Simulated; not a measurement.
This script for an active-space calculation of CH2SeZn, SMILES [CH2]1[Zn][Se]1 with the program's Python interface holds a mistake.

The script, `ch2sezn.py`:
```python
"""Static correlation in CH2SeZn: natural occupations of an active space."""

import dft as az

geometry = (
    az.Crystal.molecule()
    .atom("C", (0.414, -0.2902, -0.1539))
    .atom("Zn", (-0.1121, 1.7156, 0.7667))
    .atom("Se", (-1.3703, -0.0568, -1.0963))
    .atom("H", (0.9193, -1.1882, -0.4711))
    .atom("D", (0.199, -0.2541, 0.9132))
)

base = (
    geometry.calculation()
    .basis(gaussian="def2-SVP")
    .correlation(active_electrons=4, active_orbitals=4)
)
for method in ["sc_nevpt2"]:
    r = (base if method is None else base.correlation(method)).run(threads=1, backend="cpu").report
    space = r["configurations"]
    state = space["states"][0]
    print(method or "casscf", f"total {r['free_energy_ev'] / 27.211386246:.6f} Ha, active-space state {state['energy']['hartree']:.6f} Ha, mean field {r['reference_energy_ev'] / 27.211386246:.6f} Ha")
    print("  determinants", state["n_determinants"], " natural occupations", [round(n, 3) for n in space["natural_occupations"]])
print("effectively unpaired electrons, sum of min(n, 2 - n):", round(sum(min(n, 2 - n) for n in space["natural_occupations"]), 3))
```

```console
$ python ch2sezn.py
Traceback (most recent call last):
  File "ch2sezn.py", line 11, in <module>
    .atom("D", (0.199, -0.2541, 0.9132))
     ~~~~^^^^^^^^^^^^^^^^^^^^^^^^^^^^^^^
  ...
dft.errors.InputError: .atom('D', …): `D` is not an element symbol (H … Og, case-exact)
```
(Library frames cut from the traceback.)

Why does it end like this?

The fault: the element symbol isn't valid. Mended:

`ch2sezn.py`
```python
"""Static correlation in CH2SeZn: natural occupations of an active space."""

import dft as az

geometry = (
    az.Crystal.molecule()
    .atom("C", (0.414, -0.2902, -0.1539))
    .atom("Zn", (-0.1121, 1.7156, 0.7667))
    .atom("Se", (-1.3703, -0.0568, -1.0963))
    .atom("H", (0.9193, -1.1882, -0.4711))
    .atom("H", (0.199, -0.2541, 0.9132))
)

base = (
    geometry.calculation()
    .basis(gaussian="def2-SVP")
    .correlation(active_electrons=4, active_orbitals=4)
)
for method in ["sc_nevpt2"]:
    r = (base if method is None else base.correlation(method)).run(threads=1, backend="cpu").report
    space = r["configurations"]
    state = space["states"][0]
    print(method or "casscf", f"total {r['free_energy_ev'] / 27.211386246:.6f} Ha, active-space state {state['energy']['hartree']:.6f} Ha, mean field {r['reference_energy_ev'] / 27.211386246:.6f} Ha")
    print("  determinants", state["n_determinants"], " natural occupations", [round(n, 3) for n in space["natural_occupations"]])
print("effectively unpaired electrons, sum of min(n, 2 - n):", round(sum(min(n, 2 - n) for n in space["natural_occupations"]), 3))
```

After the fix:

Running `python ch2sezn.py` prints:
```text
RunWarning: the results are in doubt because another end's mean lies 0.089 eV lower, and its corrected mean 0.397 eV higher
sc_nevpt2 total -4216.731061 Ha, active-space state -4216.024673 Ha, mean field -4215.960702 Ha
  determinants 36  natural occupations [1.949, 1.458, 0.565, 0.027]
effectively unpaired electrons, sum of min(n, 2 - n): 1.186
```
(Warnings from the package without file and line.)

Reading the output:
- Total energies depend on the basis set; only differences at equal settings carry meaning.
- The geometry is a force-field or estimated start, not a minimum of this method, and the basis set is short of its limit. The active space starts as a window about the frontier orbitals and is then optimised, not chosen by chemistry.
- A lower CASSCF solution was found and passed over, so the printed active-space state isn't the lowest.
- Timing: 15 s on 1 thread of Arm Neoverse V2, with other jobs on the host, peak memory 0.28 GiB.

(Lines on the test bed's own set-up are left out of the output.)
